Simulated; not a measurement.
This script makes vertical energies of changing the electron count of C3H7FSe, SMILES CC[Se]CF with the program, Python API.

Script `ip_c3h7fse.py`:
```python
import dft as az


def single_point(molecule, charge=0, unpaired=0):
    calc = molecule.calculation().basis(gaussian="def2-SVPD").functional("r2SCAN", dispersion="d3bj")
    if charge:
        calc = calc.charge(charge)
    if unpaired:
        calc = calc.spin("collinear", total=unpaired)
    return calc.run().report["free_energy_ev"]

geometry_ang = [
    ("C", [-2.0066, -0.094, 0.3207]),
    ("C", [-0.5788, -0.2492, -0.1784]),
    ("Se", [0.628, 0.8455, 0.8952]),
    ("C", [2.1809, 0.2784, -0.1336]),
    ("F", [3.3113, 0.8923, 0.37]),
    ("H", [-2.6874, -0.7194, -0.2945]),
    ("H", [-2.0778, -0.4209, 1.3797]),
    ("H", [-2.3247, 0.9671, 0.2419]),
    ("H", [-0.5214, 0.0712, -1.2403]),
    ("H", [-0.2749, -1.3149, -0.1041]),
    ("H", [2.0521, 0.5664, -1.1975]),
    ("H", [2.2992, -0.8224, -0.059]),
]
molecule = az.Crystal.molecule()
for symbol, xyz in geometry_ang:
    molecule = molecule.atom(symbol, xyz)

parent = single_point(molecule, 0, 0)
cation = single_point(molecule, 1, 1)
print(f"E(N)   = {parent:.5f} eV")
print(f"E(N-1) = {cation:.5f} eV  (1 unpaired)")
print(f"vertical ionisation energy {cation - parent:.3f} eV")
anion = single_point(molecule, -1, 1)
print(f"E(N+1) = {anion:.5f} eV  (1 unpaired)")
print(f"vertical electron affinity {parent - anion:.3f} eV" + ("" if anion < parent else " (unbound in this basis)"))
print(f"fundamental gap IP - EA = {cation + anion - 2 * parent:.3f} eV")
```

What does it cost to change the electron count at this fixed geometry?

At this unrelaxed geometry removing an electron costs 8.49 eV and an added one is unbound in this basis (by 1.05 eV).

What the script printed:

Output of `python ip_c3h7fse.py`:
```text
DeckWarning: the engine holds no damping parameters fitted to this dispersion correction and functional, so the run takes those fitted to r2scan beside the three-body term, which d3bj leaves out (hamiltonian.dispersion, under Limitations)
E(N)   = -71276.02664 eV
E(N-1) = -71267.53743 eV  (1 unpaired)
vertical ionisation energy 8.489 eV
E(N+1) = -71274.97371 eV  (1 unpaired)
vertical electron affinity -1.053 eV (unbound in this basis)
fundamental gap IP - EA = 9.542 eV
```
(Warnings from the package without file and line.)

Caveats:
- Total energies depend on the basis set; only differences at equal settings carry meaning.
- The geometry is a force-field or estimated start, not a minimum of this method, and the basis set is short of its limit. All parts are taken at fixed geometry, without zero-point energy. At an unrelaxed start these energies can be a whole eV from those at the minimum, and a small affinity can change sign.
- A negative electron affinity means that the anion is unbound here; its size hangs on the basis and tends to about zero as the basis grows, and so does its part in any gap built on it.
- A dispersion term here runs with damping parameters fitted for another variant or functional.
- Finished in 2.2 min on 1 thread of Intel(R) Xeon(R) Platinum 8259CL CPU @ 2.50GHz (Skylake/Cascade Lake), on a shared host, peak memory 0.73 GiB.
